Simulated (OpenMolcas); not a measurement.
**Cm⁴⁺ with 8 ligands (fluoride): CASSCF levels and susceptibility**

Which state of Cm⁴⁺ lies lowest among these ligands, how large is the field, and what χT follows?

The numbers are computed with OpenMolcas 26.06 (state-averaged CASSCF, spin-orbit coupling by RASSI with atomic mean-field integrals), except any that are marked as measured or tabulated.

### 1 What is computed

- Species: Cm⁴⁺ (curium, Z = 96, 92 electrons)
- Basis: ANO-RCC-VDZP [8s7p5d3f1g], 196 functions with the ligands
- Scalar Hamiltonian: DKH2, point nucleus
- Inactive shells: 1s 2s 2p 3s 3p 3d 4s 4p 4d 4f 5s 5p 5d 6s 6p of the metal, and all ligand shells
- Active space: 6 electrons in 7 orbitals (5f)
- Some configurations of this space: 5f⁶
- Orbitals: optimised for the highest spin of each parity, averaged over all roots

Outer shells as boxes (Hund's rule):

5f6
```
5f [↑ ][↑ ][↑ ][↑ ][↑ ][↑ ][  ]
```

Cm⁴⁺ is taken with 8 ligands (fluoride) in cube coordination (Oh) at 2.26 Å. A charge of +0.5 e stands 2.6 Å behind each ligand. Ligand basis ANO-RCC-VDZP. The distances are assumed, not relaxed.

```xyz
9

Cm    0.0000    0.0000    0.0000
F     1.3048    1.3048    1.3048
F     1.3048    1.3048   -1.3048
F     1.3048   -1.3048    1.3048
F     1.3048   -1.3048   -1.3048
F    -1.3048    1.3048    1.3048
F    -1.3048    1.3048   -1.3048
F    -1.3048   -1.3048    1.3048
F    -1.3048   -1.3048   -1.3048
```

Each step is its own input file, run in one work folder so that later steps find the files of earlier ones. Labels, J, g values, rates, χT and fits are worked out afterwards by a script from the matrices that RASSI stores. The input lists half of the charges; inversion (Group=XYZ) makes the rest.

### 2 GATEWAY and SEWARD: basis and integrals

Contents of a.inp:

```
&GATEWAY
Coord
9

Cm 0.0 0.0 0.0
F 1.304812 1.304812 1.304812
F 1.304812 1.304812 -1.304812
F 1.304812 -1.304812 1.304812
F 1.304812 -1.304812 -1.304812
F -1.304812 1.304812 1.304812
F -1.304812 1.304812 -1.304812
F -1.304812 -1.304812 1.304812
F -1.304812 -1.304812 -1.304812
Basis=Cm.ANO-RCC-VDZP,F.ANO-RCC-VDZP
Group=XYZ
NoMove
AngMom=0.0 0.0 0.0
AMFI
RICD
XField
4 Angstrom 0
2.805923 2.805923 2.805923 0.500000
2.805923 2.805923 -2.805923 0.500000
2.805923 -2.805923 2.805923 0.500000
2.805923 -2.805923 -2.805923 0.500000
&SEWARD
```

On the command line:

```bash
OMP_NUM_THREADS=1 MOLCAS_MEM=2457 MOLCAS_PROJECT=a pymolcas a.inp > a.log
```

The log of the run:

```text
Basis set label: CM.ANO-RCC...8S7P5D3F1G.

      Electronic valence basis set:
      ------------------
      Associated Effective Charge  96.000000 au
      Associated Actual Charge     96.000000 au
      Nuclear Model: Point charge

      Shell  nPrim  nBasis  Cartesian Spherical Contaminant
         s      26       8        X
         p      23       7        X
         d      17       5                 X
         f      13       3                 X
         g       5       1                 X
                  Relativistic Douglas-Kroll-Hess integrals:
                    - DKH order of Hamiltonian: 2
                    - DKH order of Properties : 0
                  Atomic mean-field integrals
```

### 3 Reference wave functions, septets of even parity, 7 roots

Contents of a.inp:

```
&RASSCF
FileOrb=start.orb
Symmetry=1
Spin=7
nActEl=6 0 0
Inactive=41 42
Ras2=0 7
CIRoot=7 7 1
SDav=7
CIMx=300
Iter=150 100
PrWF=0.3
OrbListing=Nothing
MaxOrb=0
LevShft=1.0
>>> COPY $Project.JobIph JOB001
```

On the command line:

```bash
OMP_NUM_THREADS=1 MOLCAS_MEM=2457 MOLCAS_PROJECT=a pymolcas a.inp > a.log
```

start.orb holds start orbitals that the driver prepared beforehand, or those of the step before.

The log of the run:

```text
Wave function specifications:
      -----------------------------

      Number of closed shell electrons         166
      Number of electrons in active shells       6
      Max number of holes in RAS1 space          0
      Max nr of electrons in RAS3 space          0
      Number of inactive orbitals               83
      Number of active orbitals                  7
      Number of secondary orbitals             106
      Spin quantum number                      3.0
      State symmetry                             1
Orbital specifications:
      -----------------------

      Symmetry species                           1   2
                                                ag  au
      Frozen orbitals                            0   0
      Inactive orbitals                         41  42
      Active orbitals                            0   7
      RAS1 orbitals                              0   0
      RAS2 orbitals                              0   7
      RAS3 orbitals                              0   0
      Secondary orbitals                        57  49
      Deleted orbitals                           0   0
      Number of basis functions                 98  98
      Number of CSFs                             7
      Number of root(s) required                 7
      Iter CI   SX   CI       RASSCF       Energy    max ROT     max BLB   max BLB  Level Ln srch  Step   QN
          iter iter root      energy       change     param      element    value   shift minimum  type update
 Nr of preliminary CI iterations:   1
      Total energies have been shifted. Add               -31000.00 au
        1   1    9    0  -987.84193315    0.00E+00  -5.37E-02   21  56 1  3.41E-01*  1.21   0.00    SX    NO
        2   1   10    0  -988.95776576   -1.12E+00* -2.36E-02   21  56 1  1.05E-01*  0.81   0.00    SX    NO
        3   1   10    0  -989.12980612   -1.72E-01* -1.06E-02   39  90 2  5.00E-02*  0.68   0.00    SX    NO
        4   1   10    0  -989.15648253   -2.67E-02* -5.18E-03   36  51 1 -1.68E-02*  0.65   0.00    SX    NO
        5   1    9    0  -989.16264067   -6.16E-03*  4.48E-03   36  51 1 -7.61E-03*  0.64   1.93    LS   YES
        6   1    9    0  -989.16450195   -1.86E-03*  1.22E-03   21  58 2 -5.60E-03*  0.63   1.07    QN   YES
        7   1    8    0  -989.16476731   -2.65E-04*  6.65E-04   39  90 2 -2.02E-03*  0.63   1.55    LS   YES
        8   1    8    0  -989.16480554   -3.82E-05* -6.53E-04   22  62 2 -2.24E-03*  0.63   1.01    QN   YES
        9   1    8    0  -989.16484630   -4.08E-05*  1.84E-04   20  61 1  1.19E-03*  0.63   1.16    QN   YES
       10   1    7    0  -989.16485347   -7.17E-06*  7.82E-05   39  90 2  3.41E-04*  0.63   1.26    QN   YES
       11   1    6    0  -989.16485470   -1.23E-06* -3.92E-05   20  60 2  9.47E-05   0.63   1.15    QN   YES
       12   1    6    0  -989.16485481   -1.11E-07* -9.55E-06   18  59 1 -4.95E-05   0.63   1.20    QN   YES
       13   1    5    0  -989.16485482   -1.19E-08*  3.79E-06   39  90 2 -9.31E-06   0.63   1.20    QN   YES
       14   1    4    0  -989.16485482   -1.44E-09   1.62E-06   17  58 1  3.26E-06   0.63   1.15    QN   YES
      Convergence after 14 iterations
       15   1    4    0  -989.16485482   -4.37E-11   1.62E-06   19  60 1  1.43E-06   0.63   1.15    QN   YES
      Natural orbitals and occupation numbers for root  1
      sym 2:   1.000000   0.000000   1.000000   1.000000   1.000000   1.000000   1.000000
      Natural orbitals and occupation numbers for root  2
      sym 2:  -0.000000   1.000000   1.000000   1.000000   1.000000   1.000000   1.000000
      Natural orbitals and occupation numbers for root  3
      sym 2:   1.000000   1.000000   1.000000   0.000000   1.000000   1.000000   1.000000
::    RASSCF root number  1 Total energy: -31989.17923857
::    RASSCF root number  2 Total energy: -31989.16396880
::    RASSCF root number  3 Total energy: -31989.16396880
::    RASSCF root number  4 Total energy: -31989.16396880
::    RASSCF root number  5 Total energy: -31989.16094626
::    RASSCF root number  6 Total energy: -31989.16094626
::    RASSCF root number  7 Total energy: -31989.16094626
```

### 4 CASSCF: quintets of even parity, 140 roots

Contents of a.inp:

```
&RASSCF
FileOrb=start.orb
Symmetry=1
Spin=5
nActEl=6 0 0
Inactive=41 42
Ras2=0 7
CIRoot=140 140 1
SDav=140
CIMx=300
Iter=150 100
PrWF=0.3
OrbListing=Nothing
MaxOrb=0
CIOnly
LevShft=1.0
>>> COPY $Project.JobIph JOB002
```

The log of the run:

```text
Wave function specifications:
      -----------------------------

      Number of closed shell electrons         166
      Number of electrons in active shells       6
      Max number of holes in RAS1 space          0
      Max nr of electrons in RAS3 space          0
      Number of inactive orbitals               83
      Number of active orbitals                  7
      Number of secondary orbitals             106
      Spin quantum number                      2.0
      State symmetry                             1
Orbital specifications:
      -----------------------

      Symmetry species                           1   2
                                                ag  au
      Frozen orbitals                            0   0
      Inactive orbitals                         41  42
      Active orbitals                            0   7
      RAS1 orbitals                              0   0
      RAS2 orbitals                              0   7
      RAS3 orbitals                              0   0
      Secondary orbitals                        57  49
      Deleted orbitals                           0   0
      Number of basis functions                 98  98
      Number of CSFs                           140
      Number of root(s) required               140
      Iter CI   SX   CI       RASSCF       Energy    max ROT     max BLB   max BLB  Level Ln srch  Step   QN
          iter iter root      energy       change     param      element    value   shift minimum  type update
 Nr of preliminary CI iterations:   1
        1   1    0    0-31988.99200700    0.00E+00   0.00E+00   48  55 2 -1.22E-02*  0.00   0.00    SX    NO
      Natural orbitals and occupation numbers for root  1
      sym 2:   0.764416   0.476702   1.073459   1.068278   0.891707   1.073739   0.651699
      Natural orbitals and occupation numbers for root  2
      sym 2:   0.770665   0.476702   1.073658   0.648646   1.073887   1.068107   0.888335
      Natural orbitals and occupation numbers for root  3
      sym 2:   0.804413   0.435204   0.992198   0.799559   1.025530   1.067586   0.875510
::    RASSCF root number  1 Total energy: -31989.08128838
::    RASSCF root number  2 Total energy: -31989.08128838
::    RASSCF root number  3 Total energy: -31989.07853776
::    RASSCF root number  4 Total energy: -31989.07853776
::    RASSCF root number  5 Total energy: -31989.07853776
::    RASSCF root number  6 Total energy: -31989.07541602
::    RASSCF root number  7 Total energy: -31989.07541602
::    RASSCF root number  8 Total energy: -31989.07531019
::    RASSCF root number  9 Total energy: -31989.07531019
::    RASSCF root number 10 Total energy: -31989.07531019
::    RASSCF root number 11 Total energy: -31989.07409934
::    RASSCF root number 12 Total energy: -31989.06505274
::    RASSCF root number 13 Total energy: -31989.06505274
::    RASSCF root number 14 Total energy: -31989.06505274
::    RASSCF root number 15 Total energy: -31989.06449058
::    RASSCF root number 16 Total energy: -31989.06449058
::    RASSCF root number 17 Total energy: -31989.06449058
::    RASSCF root number 18 Total energy: -31989.06205395
::    RASSCF root number 19 Total energy: -31989.06205395
::    RASSCF root number 20 Total energy: -31989.06205395
::    RASSCF root number 21 Total energy: -31989.06107483
::    RASSCF root number 22 Total energy: -31989.06107483
::    RASSCF root number 23 Total energy: -31989.05819256
::    RASSCF root number 24 Total energy: -31989.05819256
::    RASSCF root number 25 Total energy: -31989.05819256
::    RASSCF root number 26 Total energy: -31989.05813649
::    RASSCF root number 27 Total energy: -31989.05813649
::    RASSCF root number 28 Total energy: -31989.05778457
::    RASSCF root number 29 Total energy: -31989.05778457
::    RASSCF root number 30 Total energy: -31989.05778457
```

CIOnly: the orbitals of an earlier block are kept, and only the CI is solved.

### 5 Reference wave functions, triplets of even parity, 162 roots

Contents of a.inp:

```
&RASSCF
FileOrb=start.orb
Symmetry=1
Spin=3
nActEl=6 0 0
Inactive=41 42
Ras2=0 7
CIRoot=162 162 1
SDav=588
CIMx=300
Iter=150 100
PrWF=0.3
OrbListing=Nothing
MaxOrb=0
CIOnly
LevShft=1.0
>>> COPY $Project.JobIph JOB003
```

The log of the run:

```text
Wave function specifications:
      -----------------------------

      Number of closed shell electrons         166
      Number of electrons in active shells       6
      Max number of holes in RAS1 space          0
      Max nr of electrons in RAS3 space          0
      Number of inactive orbitals               83
      Number of active orbitals                  7
      Number of secondary orbitals             106
      Spin quantum number                      1.0
      State symmetry                             1
Orbital specifications:
      -----------------------

      Symmetry species                           1   2
                                                ag  au
      Frozen orbitals                            0   0
      Inactive orbitals                         41  42
      Active orbitals                            0   7
      RAS1 orbitals                              0   0
      RAS2 orbitals                              0   7
      RAS3 orbitals                              0   0
      Secondary orbitals                        57  49
      Deleted orbitals                           0   0
      Number of basis functions                 98  98
      Number of CSFs                           588
      Number of root(s) required               162
      Iter CI   SX   CI       RASSCF       Energy    max ROT     max BLB   max BLB  Level Ln srch  Step   QN
          iter iter root      energy       change     param      element    value   shift minimum  type update
 Nr of preliminary CI iterations:   1
        1   1    0    0-31988.98457199    0.00E+00   0.00E+00   48  55 2 -1.45E-02*  0.00   0.00    SX    NO
      Natural orbitals and occupation numbers for root  1
      sym 2:   0.700935   0.182547   1.363072   0.681610   1.220969   1.253785   0.597081
      Natural orbitals and occupation numbers for root  2
      sym 2:   0.563947   0.171971   1.415073   0.745281   1.263154   1.159028   0.681547
      Natural orbitals and occupation numbers for root  3
      sym 2:   0.567301   0.171788   1.148055   0.756819   1.278837   1.410336   0.666864
::    RASSCF root number  1 Total energy: -31989.01074993
::    RASSCF root number  2 Total energy: -31989.01074993
::    RASSCF root number  3 Total energy: -31989.01074993
::    RASSCF root number  4 Total energy: -31989.01074365
::    RASSCF root number  5 Total energy: -31989.00984121
::    RASSCF root number  6 Total energy: -31989.00984121
::    RASSCF root number  7 Total energy: -31989.00984121
::    RASSCF root number  8 Total energy: -31989.00850183
::    RASSCF root number  9 Total energy: -31989.00850183
::    RASSCF root number 10 Total energy: -31989.00847857
::    RASSCF root number 11 Total energy: -31989.00847857
::    RASSCF root number 12 Total energy: -31989.00847857
::    RASSCF root number 13 Total energy: -31989.00702904
::    RASSCF root number 14 Total energy: -31989.00702904
::    RASSCF root number 15 Total energy: -31989.00702904
::    RASSCF root number 16 Total energy: -31989.00336442
::    RASSCF root number 17 Total energy: -31989.00336442
::    RASSCF root number 18 Total energy: -31989.00336442
::    RASSCF root number 19 Total energy: -31989.00301755
::    RASSCF root number 20 Total energy: -31989.00301755
::    RASSCF root number 21 Total energy: -31989.00301755
::    RASSCF root number 22 Total energy: -31989.00283513
::    RASSCF root number 23 Total energy: -31989.00283513
::    RASSCF root number 24 Total energy: -31989.00283513
::    RASSCF root number 25 Total energy: -31989.00207868
::    RASSCF root number 26 Total energy: -31989.00207868
::    RASSCF root number 27 Total energy: -31989.00181328
::    RASSCF root number 28 Total energy: -31989.00181328
::    RASSCF root number 29 Total energy: -31989.00181328
::    RASSCF root number 30 Total energy: -31989.00048361
```

CIOnly: the orbitals of an earlier block are kept, and only the CI is solved.

### 6 CASSCF: singlets of even parity, 162 roots

Contents of a.inp:

```
&RASSCF
FileOrb=start.orb
Symmetry=1
Spin=1
nActEl=6 0 0
Inactive=41 42
Ras2=0 7
CIRoot=162 162 1
SDav=490
CIMx=300
Iter=150 100
PrWF=0.3
OrbListing=Nothing
MaxOrb=0
CIOnly
LevShft=1.0
>>> COPY $Project.JobIph JOB004
```

On the command line:

```bash
OMP_NUM_THREADS=1 MOLCAS_MEM=2457 MOLCAS_PROJECT=a pymolcas a.inp > a.log
```

The log of the run:

```text
Wave function specifications:
      -----------------------------

      Number of closed shell electrons         166
      Number of electrons in active shells       6
      Max number of holes in RAS1 space          0
      Max nr of electrons in RAS3 space          0
      Number of inactive orbitals               83
      Number of active orbitals                  7
      Number of secondary orbitals             106
      Spin quantum number                      0.0
      State symmetry                             1
Orbital specifications:
      -----------------------

      Symmetry species                           1   2
                                                ag  au
      Frozen orbitals                            0   0
      Inactive orbitals                         41  42
      Active orbitals                            0   7
      RAS1 orbitals                              0   0
      RAS2 orbitals                              0   7
      RAS3 orbitals                              0   0
      Secondary orbitals                        57  49
      Deleted orbitals                           0   0
      Number of basis functions                 98  98
      Number of CSFs                           490
      Number of root(s) required               162
      Iter CI   SX   CI       RASSCF       Energy    max ROT     max BLB   max BLB  Level Ln srch  Step   QN
          iter iter root      energy       change     param      element    value   shift minimum  type update
 Nr of preliminary CI iterations:   1
        1   1    0    0-31988.94283274    0.00E+00   0.00E+00   48  55 2 -1.71E-02*  0.00   0.00    SX    NO
      Natural orbitals and occupation numbers for root  1
      sym 2:   0.051777   0.392577   1.590164   0.392577   1.590164   1.590164   0.392577
      Natural orbitals and occupation numbers for root  2
      sym 2:   0.405936   0.115511   1.530664   0.733505   1.221943   1.286490   0.705951
      Natural orbitals and occupation numbers for root  3
      sym 2:   0.402874   0.106596   1.175641   0.652015   1.542151   1.330477   0.790246
::    RASSCF root number  1 Total energy: -31988.98138586
::    RASSCF root number  2 Total energy: -31988.97911538
::    RASSCF root number  3 Total energy: -31988.97911538
::    RASSCF root number  4 Total energy: -31988.97911538
::    RASSCF root number  5 Total energy: -31988.97785110
::    RASSCF root number  6 Total energy: -31988.97785110
::    RASSCF root number  7 Total energy: -31988.97785110
::    RASSCF root number  8 Total energy: -31988.97775944
::    RASSCF root number  9 Total energy: -31988.97614813
::    RASSCF root number 10 Total energy: -31988.97309555
::    RASSCF root number 11 Total energy: -31988.97309555
::    RASSCF root number 12 Total energy: -31988.97255369
::    RASSCF root number 13 Total energy: -31988.97255369
::    RASSCF root number 14 Total energy: -31988.97255369
::    RASSCF root number 15 Total energy: -31988.97117642
::    RASSCF root number 16 Total energy: -31988.97117642
::    RASSCF root number 17 Total energy: -31988.97117642
::    RASSCF root number 18 Total energy: -31988.97113088
::    RASSCF root number 19 Total energy: -31988.97022736
::    RASSCF root number 20 Total energy: -31988.97022736
::    RASSCF root number 21 Total energy: -31988.97022736
::    RASSCF root number 22 Total energy: -31988.96950755
::    RASSCF root number 23 Total energy: -31988.96881462
::    RASSCF root number 24 Total energy: -31988.96881462
::    RASSCF root number 25 Total energy: -31988.96881462
::    RASSCF root number 26 Total energy: -31988.96832718
::    RASSCF root number 27 Total energy: -31988.96832718
::    RASSCF root number 28 Total energy: -31988.96832718
::    RASSCF root number 29 Total energy: -31988.96831244
::    RASSCF root number 30 Total energy: -31988.96831244
```

CIOnly: the orbitals of an earlier block are kept, and only the CI is solved.

[end of part 1 of 2]

Time and hardware: the OpenMolcas run behind this (9 atoms in its input) took 2.6 min of wall time on one thread of Arm Neoverse V2. The host was shared, so the time is rough.
